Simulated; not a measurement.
# GaPO4 (gallium phosphate): the structure under pressure

The task, for GaPO4 (gallium phosphate): follow the structure under pressure.

Method: DFT r2SCAN, scalar-relativistic, plane waves, PAW.

**1. The system as given**

The structure is orthorhombic, space group Cmcm (No. 63). Conventional cell: a = 5.250 Å, b = 7.550 Å, c = 6.050 Å, α = 90.00°, β = 90.00°, γ = 90.00°. Ga (site symmetry 2/m) is surrounded by 6 O at 1.81 to 1.98 Å. P (site symmetry m2m) is surrounded by 4 O at 1.64 to 1.66 Å. Around O (site symmetry m) lie 1 P at 1.66 Å and 1 Ga at 1.81 Å. Around O (site symmetry m) lie 1 P at 1.64 Å and 2 Ga at 1.98 Å.

Coordinates:

```
CELL_PARAMETERS angstrom
2.62500 3.77500 0.00000
-2.62500 3.77500 0.00000
0.00000 0.00000 6.05000
ATOMIC_POSITIONS crystal
Ga 0.00000 0.00000 0.00000
Ga 0.00000 0.00000 0.50000
P 0.35750 0.35750 0.25000
P 0.64250 0.64250 0.75000
O 0.23950 0.23950 0.01880
O 0.76050 0.76050 0.51880
O 0.23950 0.23950 0.48120
O 0.76050 0.76050 0.98120
O 0.73840 0.22280 0.25000
O 0.26160 0.77720 0.75000
O 0.22280 0.73840 0.25000
O 0.77720 0.26160 0.75000
```

**2. Relaxing cell and atoms: GaPO4 (gallium phosphate), no spin**

The input, input.yaml:

```yaml
crystal:
  lattice:
    - [2.625, 3.775, 0.0]
    - [-2.625, 3.775, 0.0]
    - [0.0, 0.0, 6.05]
  atoms:
    - { symbol: Ga, position: [0.0, 0.0, 0.0] }
    - { symbol: Ga, position: [0.0, 0.0, 0.5] }
    - { symbol: P, position: [0.3575, 0.3575, 0.25] }
    - { symbol: P, position: [0.6425, 0.6425, 0.75] }
    - { symbol: O, position: [0.2395, 0.2395, 0.0188] }
    - { symbol: O, position: [0.7605, 0.7605, 0.5188] }
    - { symbol: O, position: [0.2395, 0.2395, 0.4812] }
    - { symbol: O, position: [0.7605, 0.7605, 0.9812] }
    - { symbol: O, position: [0.7384, 0.2228, 0.25] }
    - { symbol: O, position: [0.2616, 0.7772, 0.75] }
    - { symbol: O, position: [0.2228, 0.7384, 0.25] }
    - { symbol: O, position: [0.7772, 0.2616, 0.75] }
scf:
  occupations: { method: fixed }
output:
  forces: true
  stress: true
  eigenvalues: true
  write_density: true
  write_potential: true
  elf: true
  volumetric_format: npy
hamiltonian:
  xc: r2scan
kpoints:
  mp_grid: { grid: [5, 5, 4] }
basis:
  ecutwfc: 600
relax:
  f_tol: 0.004
  max_steps: 80
  cell: { stress_tol: 0.05 }
```

On the command line:

```bash
> dft run input.yaml --threads 8 --pin off --max-ram 16384MiB --backend cpu --events-out ev --progress --plain --runs-dir out
```

Standard output:

```text
Warning: RAYON_NUM_THREADS=8 ignored (pool sized by the plan → 8); use --threads N
Engine: dft, aarch64-unknown-linux-gnu
Pseudopotentials: kind: paw
Pseudopotential: Ga, paw, valence charge 13, recommended cutoff 500 eV (meta_gga), Ga.paw
Pseudopotential: P, paw, valence charge 5, recommended cutoff 500 eV (meta_gga), P.paw
Pseudopotential: O, paw, valence charge 6, recommended cutoff 500 eV (meta_gga), O.paw
Functional definition: r2SCAN
  parameter k0 = 0.174
  parameter k1 = 0.065
  parameter a1 = 4.9479
  exchange = r2scan_x(k0 = k0, k1 = k1, a1 = a1)
  correlation = r2scan_c
Crystal: 12 atoms, lattice volume = 119.903 Å³
Basis set: ecut = 600 eV, 4005 PW (Γ), exchange–correlation on 160×160×200 points (64 copies of the dense FFT grid, shifted against one another)
Bands: 54, of which v1, the nominal top of the filled ones, is band 42 counted from 1 (41 counted from 0)
Symmetry: 8 space group operations
Space group: Cmcm (ITA 63), of the structure as read, at distance tolerance 4.9e-5 Å
k-points: 27 of 100
Non-local potential: Ga, projectors of the file, l = 0: 2, l = 1: 2, l = 2: 3, l = 3: 1
Non-local potential: P, projectors of the file, l = 0: 2, l = 1: 2, l = 2: 2
Non-local potential: O, projectors of the file, l = 0: 2, l = 1: 2, l = 2: 1
PAW form: soft (Blöchl's): semilocal exchange-correlation on the pseudo side does not see the compensation charge
PAW frozen core: Ga, regenerated for the run's functional (the file was generated under x = pbe(κ = 0.804, μ = 0.2195149727645171), c = pbe(β = 0.06672455060314922))
PAW frozen core: P, regenerated for the run's functional (the file was generated under x = pbe(κ = 0.804, μ = 0.2195149727645171), c = pbe(β = 0.06672455060314922))
PAW frozen core: O, regenerated for the run's functional (the file was generated under x = pbe(κ = 0.804, μ = 0.2195149727645171), c = pbe(β = 0.06672455060314922))
PAW one-centre angular grid: Ga, 590 points (default); XC on 160 Gauss nodes
PAW one-centre angular grid: P, 302 points (default); XC on 160 Gauss nodes
PAW one-centre angular grid: O, 302 points (default); XC on 160 Gauss nodes
Initial density: superposition of atomic densities (neutral atoms: chi_scale 0, normalization atom), corrected by the library's trained network
Initial wavefunctions: pseudopotential atomic-orbital guess
Functional: x = r2scan, c = r2scan; τ floored in thin density (d = 2e-4 eV/Å³)
SCF iter   1: F=—  HF=-13651.365546 eV  |F-HF|=—  |Δ(HF+E_count)|=         —  Δρ=1.31e-2  dr2=1.73e-1  dr2_τ=7.44e-1  ethr=1.77e-3  ⟨swp⟩=5.4  Hψ=5980  notcnv=0  defer=249
preconditioner: auto → Resta (q_TF=auto, 2.571 Å⁻¹)  ε∞=3.9  [insulator: Δε(μ)=3.612 eV  Ē_g=18.221 eV  n_scr=32 (ndim 8)  ℏωp=31.1 eV  f_vac=0.024  ε∞_Penn≈3.9]
SCF iter   2: F=—  HF=-13651.555274 eV  |F-HF|=—  |Δ(HF+E_count)|=   1.90e-1  Δρ=6.64e-3  dr2=2.93e-2  dr2_τ=2.81e-3  ethr=2.06e-4  ⟨swp⟩=2.9  Hψ=2887  notcnv=0  defer=268
SCF iter   3: F=—  HF=-13651.553646 eV  |F-HF|=—  |Δ(HF+E_count)|=   1.63e-3  Δρ=2.72e-3  dr2=3.96e-3  dr2_τ=3.14e-4  ethr=3.49e-5  ⟨swp⟩=2.6  Hψ=2245  notcnv=0  defer=270
SCF iter   4: F=—  HF=-13651.553123 eV  |F-HF|=—  |Δ(HF+E_count)|=   5.24e-4  Δρ=5.05e-4  dr2=2.61e-4  dr2_τ=6.31e-5  ethr=4.71e-6  ⟨swp⟩=2.6  Hψ=2325  notcnv=0  defer=270
SCF iter   5: F=—  HF=-13651.553106 eV  |F-HF|=—  |Δ(HF+E_count)|=   1.66e-5  Δρ=1.86e-4  dr2=2.99e-5  dr2_τ=5.59e-6  ethr=3.10e-7  ⟨swp⟩=2.0  Hψ=2504  notcnv=0  defer=262
SCF iter   6: F=—  HF=-13651.553060 eV  |F-HF|=—  |Δ(HF+E_count)|=   4.62e-5  Δρ=4.98e-5  dr2=3.16e-6  dr2_τ=2.72e-7  ethr=3.56e-8  ⟨swp⟩=2.0  Hψ=2097  notcnv=0  defer=256
SCF iter   7: F=—  HF=-13651.553060 eV  |F-HF|=—  |Δ(HF+E_count)|=   7.78e-8  Δρ=2.67e-5  dr2=6.65e-7  dr2_τ=9.45e-8  ethr=3.76e-9  ⟨swp⟩=3.0  Hψ=2445  notcnv=0  defer=256
SCF iter   8: F=-13651.553060 eV  HF=-13651.553060 eV  |F-HF|=8.33e-9  |Δ(HF+E_count)|=   8.26e-8  Δρ=7.13e-6  dr2=6.08e-8  dr2_τ=4.51e-9  ethr=1.19e-10  ⟨swp⟩=21.2  Hψ=15208  notcnv=0
SCF 1 converged in 8 iterations: F = -13651.553060 eV  dr2 = 6.08e-8
relax step   1: F+E_penalty+E_count = -13651.55305985 eV  Δ(F+E_penalty+E_count) = +0.000e0 eV  max|allowed force component| = 4.320e0 eV/Å  Δτ_max = 0.0000 Å  P = -8.965 GPa  Ω = 119.903 Å³  (8 SCF iters, dr2 threshold 1.00e-7 eV, accepted)
[... from here on, the SCF cycles and remarks between the steps are left out ...]
relax step   2: F+E_penalty+E_count = -13653.36899440 eV  Δ(F+E_penalty+E_count) = -1.816e0 eV  max|allowed force component| = 2.905e0 eV/Å  Δτ_max = 0.0738 Å  P = -8.763 GPa  Ω = 122.893 Å³  energy of the carried Pulay correction = -2.102e-3 eV  (7 SCF iters, dr2 threshold 1.20e-6 eV, accepted)
relax step   3: F+E_penalty+E_count = -13653.64252335 eV  Δ(F+E_penalty+E_count) = -2.735e-1 eV  max|allowed force component| = 3.204e0 eV/Å  Δτ_max = 0.1440 Å  P = +11.037 GPa  Ω = 122.872 Å³  energy of the carried Pulay correction = -2.087e-3 eV  (8 SCF iters, dr2 threshold 1.20e-6 eV, accepted)
relax step   4: F+E_penalty+E_count = -13654.14350994 eV  Δ(F+E_penalty+E_count) = -5.010e-1 eV  max|allowed force component| = 5.045e-1 eV/Å  Δτ_max = 0.0656 Å  P = -0.011 GPa  Ω = 122.730 Å³  energy of the carried Pulay correction = -1.989e-3 eV  (7 SCF iters, dr2 threshold 1.20e-6 eV, accepted)
relax step   5: F+E_penalty+E_count = -13654.15213553 eV  Δ(F+E_penalty+E_count) = -8.626e-3 eV  max|allowed force component| = 4.654e-2 eV/Å  Δτ_max = 0.0094 Å  P = -0.141 GPa  Ω = 123.380 Å³  energy of the carried Pulay correction = -2.440e-3 eV  (5 SCF iters, dr2 threshold 1.20e-6 eV, accepted)
relax step   6: F+E_penalty+E_count = -13654.15303926 eV  Δ(F+E_penalty+E_count) = -9.037e-4 eV  max|allowed force component| = 4.794e-2 eV/Å  Δτ_max = 0.0030 Å  P = +0.023 GPa  Ω = 123.480 Å³  energy of the carried Pulay correction = -2.509e-3 eV  (4 SCF iters, dr2 threshold 1.03e-6 eV, accepted)
relax step   7: F+E_penalty+E_count = -13654.15315252 eV  Δ(F+E_penalty+E_count) = -1.133e-4 eV  max|allowed force component| = 3.358e-3 eV/Å  Δτ_max = 0.0019 Å  P = -0.027 GPa  Ω = 123.583 Å³  energy of the carried Pulay correction = -2.580e-3 eV  (5 SCF iters, dr2 threshold 1.44e-7 eV, accepted)
relax step   8: F+E_penalty+E_count = -13654.15319188 eV  Δ(F+E_penalty+E_count) = -3.936e-5 eV  max|allowed force component| = 1.510e-3 eV/Å  Δτ_max = 0.0007 Å  P = -0.001 GPa  Ω = 123.547 Å³  energy of the carried Pulay correction = -2.555e-3 eV  (5 SCF iters, dr2 threshold 1.18e-8 eV, accepted)
relax step   9: F+E_penalty+E_count = -13654.15624918 eV  Δ(F+E_penalty+E_count) = -3.057e-3 eV  max|allowed force component| = 1.533e-3 eV/Å  Δτ_max = 0.0000 Å  P = +0.014 GPa  Ω = 123.547 Å³  stress off target by 2.25e-2 GPa  SCF on the basis re-selected at this cell (its energy is not comparable with the rows above)  (5 SCF iters)
basis re-selected at this cell: Δ(F+E_penalty+E_count) = -3.057e-3 eV, ΔP = +0.015 GPa vs the last step (what re-selecting the basis moved, of the pressure what is left beyond the Pulay correction that the steps carried, after the strain that the cell walked since its last selection, with what the two solves' SCF thresholds leave and, on support functions, any second-order correction that the steps lacked; it is no measure of the basis error at this ecutwfc). This SCF's stress stands 2.25e-2 GPa from its target on what of the cell is left free (relax.cell.stress_tol is 5.00e-2 GPa) and its largest allowed force component is 1.53e-3 eV/Å (relax.f_tol is 4.00e-3 eV/Å): within both
SCF converged after 5 iterations
Free energy (F): -13654.156249 eV
Harris-Foulkes:  -13654.156249 eV  (|F-HF|=1.96e-10)
Internal energy: -13654.156249 eV  (E = F + TS)
E sigma→0 (E₀):  -13654.156249 eV
Fermi energy:    6.157446 eV
--- Per-component energies (eV) ---
  E_band       = -252.752142
  E_kinetic    = 1820.051279
  E_local      = -7225.795231  (includes V_loc(G=0)·N_el)
  E_nonlocal   = 1315.547541
  E_hartree    = 3040.766762
  E_xc         = -830.309053
  E_vxc        = -1099.124563  (∫ρ·V_xc dr)
  E_paw        = -6469.992301  (= ΣΔE_a)
  E_vpaw       = -1212.658084  (= ΣTr[D̂ρ^β])
  E_aug_tail   = 0.004963  (compensation charges beyond the density's cutoff)
  E_vtau       = 67.688851  (kinetic-family band-sum trace: ∫τ·v_τ [+ j·A + Jᵃ·Aᵃ] dr)
  E_ewald      = -5302.686859
  E_core_change = -1.743351  (= ΣΔE_core)
  E_smearing   = -0.000000  (= −TS)
  E_closure    = 0.000000  (closes the sum)
  Σ components = -13654.156249   (vs F -13654.156249, Δ=0.00e0)
--- Forces (eV/Å), atoms counted from 1 ---
  atom   1  Ga     0.00000000     0.00000000     0.00000000
  atom   2  Ga     0.00000000    -0.00000000    -0.00000000
  atom   3  P     -0.00000000     0.00153328    -0.00000000
  atom   4  P      0.00000000    -0.00153328     0.00000000
  atom   5  O      0.00000000    -0.00069820     0.00079898
  atom   6  O     -0.00000000     0.00069820     0.00079898
  atom   7  O      0.00000000    -0.00069820    -0.00079898
  atom   8  O     -0.00000000     0.00069820    -0.00079898
  atom   9  O      0.00007131     0.00054663     0.00000000
  atom  10  O     -0.00007131    -0.00054663    -0.00000000
  atom  11  O     -0.00007131     0.00054663    -0.00000000
  atom  12  O      0.00007131    -0.00054663     0.00000000
  max |Σ_I F_I| component: 6.72e-18 eV/Å
--- Stress (GPa, compression-positive) ---
        0.008318       0.000000       0.000000
        0.000000       0.011910       0.000000
        0.000000       0.000000       0.022491
  P = ⅓ Tr σ = 0.0142 GPa (0.142 kbar)
--- Band table (eV; the first three rows and the last of 27) ---
  k-point 0: bands = ["-16.0735", "-15.4000", "-13.4571", "-13.2008", "-13.1834", "-13.0625", "-12.9938", "-12.7242", "-7.5236", "-7.5040", "-7.4284", "-7.3445", "-7.3333", "-7.2696", "-7.2642", "-7.2365", "-7.2139", "-7.1804", "-4.1886", "-2.9656", "-0.4290", "-0.2406", "-0.1541", "0.2514", "0.4908", "1.0752", "1.5368", "2.0299", "2.3707", "2.8527", "3.1844", "3.4979", "3.6396", "4.0385", "4.4167", "4.5583", "4.7359", "4.8031", "4.9002", "5.7372", "5.8450", "5.9563", "10.3063", "14.3878", "14.6524", "14.7910", "14.8145", "16.6106", "16.6262", "16.6678", "17.8190", "17.9738", "18.3100", "18.4274"]
[... 3 lines left out ...]
--- Relaxed structure (8 steps of the walk, 8 accepted, 1 SCFs on fresh bases) ---
  F+E_penalty+E_count = -13654.15624918 eV   max|allowed force component| = 1.533e-3 eV/Å   (the final SCF, on the basis selected at the relaxed cell)
  cell:  # Å, volume = 123.5471 Å³
    - [2.5955409427439218, 3.8357723306142146, 0.0]
    - [-2.5955409427439218, 3.8357723306142146, 0.0]
    - [0.0, 0.0, 6.204712815045797]
  atoms:
    - { symbol: Ga, position: [5.097448372394266e-19, 7.300271833952117e-19, 1.971276677246372e-19] }
    - { symbol: Ga, position: [5.097448372394266e-19, 7.300271833952117e-19, 0.5] }
    - { symbol: P, position: [0.34778755165968805, 0.34778755165968805, 0.25] }
    - { symbol: P, position: [0.6522124483403117, 0.6522124483403117, 0.7500000000000001] }
    - { symbol: O, position: [0.2411338366717929, 0.2411338366717929, 0.04520405061397319] }
    - { symbol: O, position: [0.7588661633282069, 0.7588661633282069, 0.5452040506139734] }
    - { symbol: O, position: [0.2411338366717929, 0.2411338366717929, 0.4547959493860268] }
    - { symbol: O, position: [0.7588661633282069, 0.7588661633282069, 0.9547959493860272] }
    - { symbol: O, position: [0.7126420886451066, 0.22243914716811494, 0.25] }
    - { symbol: O, position: [0.2873579113548931, 0.7775608528318848, 0.7500000000000001] }
    - { symbol: O, position: [0.22243914716811494, 0.7126420886451066, 0.25] }
    - { symbol: O, position: [0.7775608528318848, 0.2873579113548931, 0.7500000000000001] }
```

Wall time 42 s (8 threads of Arm Neoverse V2, shared host); peak memory 1.3 GiB.

Step by step:

```
step  energy from step 1 (eV/cell)  largest force component (eV/Å)  pressure (GPa)  volume (Å³)
   1                        0.0000                          4.3199           -8.96       119.90
   2                       -1.8159                          2.9047           -8.76       122.89
   3                       -2.0895                          3.2038           11.04       122.87
   4                       -2.5904                          0.5045           -0.01       122.73
   5                       -2.5991                          0.0465           -0.14       123.38
   6                       -2.6000                          0.0479            0.02       123.48
   7                       -2.6001                          0.0034           -0.03       123.58
   8                       -2.6001                          0.0015            0.00       123.55
   9                       -2.6032                          0.0015            0.01       123.55
```

Step 1 is the start. Step 9 repeats the geometry before it on a plane-wave basis chosen anew for that cell, so its energy need not be comparable with the rows above.

Lengths and angles in the start's conventional setting:

|  | before | after | change |
| --- | --- | --- | --- |
| a (Å) | 5.250 | 5.191 | -1.1 % |
| b (Å) | 7.550 | 7.672 | +1.6 % |
| c (Å) | 6.050 | 6.205 | +2.6 % |
| volume (Å³/atom) | 9.99 | 10.30 | +3.0 % |
| shortest distance (Å) | 1.642 | 1.511 | -7.9 % |
| space group (0.01 Å) | Cmcm | Cmcm | same |

Forces and stress were held to the start's 8 operations: a distortion of lower symmetry was not tested.

The maps below are laid out on this run's own conventional cell (a, b, c = 5.191, 7.672, 6.205 Å).

Density in a lattice plane of the grid's cell (edges 7.67 and 6.20 Å, at 0.000 of the third edge), which holds Ga and P and O.

Ten even steps from '0' (0.01 e/Å³) to '9' (53.50 e/Å³):
```
100000000000000000110000
000000000000000000000000
000000000000000000000000
000000000000000000000000
000000000000000000000000
000000000000000000000000
100000000000000000110000
930000100000000000100003
100001100000000000000000
000000000000000000000000
000000000000000000000000
000000000000000000000000
000000000000000000000000
000000000000000000000000
100001100000000000000000
930000100000000000100003
```
Columns run along the first of these edges and rows up along the second, over one cell in 24 and 16 even steps from the bottom left corner. Atoms in the plane (fractional): Ga at (0.00, 0.00), Ga at (0.00, 0.50), P at (0.35, 0.25), P at (0.65, 0.75), O at (0.24, 0.05), O at (0.76, 0.55), O at (0.24, 0.45), O at (0.76, 0.95).

ELF in the same plane.

Ten even steps from '0' (0.00) to '9' (0.86):
```
001179998300001587259510
111014763000012589888511
000000000000122027864100
000000000000131000320000
000000000000122027864100
111014763000012589888511
001179998300001587259510
301498799610001699789410
001595278510000389997110
111588898521000036741011
000146872022100000000000
000002300013100000000000
000146872022100000000000
111588898521000036741011
001595278510000389997110
301498799610001699789410
```
Columns run along the first of these edges and rows up along the second, over one cell in 24 and 16 even steps from the bottom left corner. Atoms in the plane (fractional): Ga at (0.00, 0.00), Ga at (0.00, 0.50), P at (0.35, 0.25), P at (0.65, 0.75), O at (0.24, 0.05), O at (0.76, 0.55), O at (0.24, 0.45), O at (0.76, 0.95).

Both are smooth fields of the valence electrons: close to the nuclei they are not physical.

Maxima of ELF outside the ion cores: 0.87 beside O, off the lines to its neighbours, 0.6 Å from O; 0.87 on the P–O line, 0.7 Å from P; 0.84 in the shell around O, 0.6 Å from O.

(Continued in part 2 of 4.)
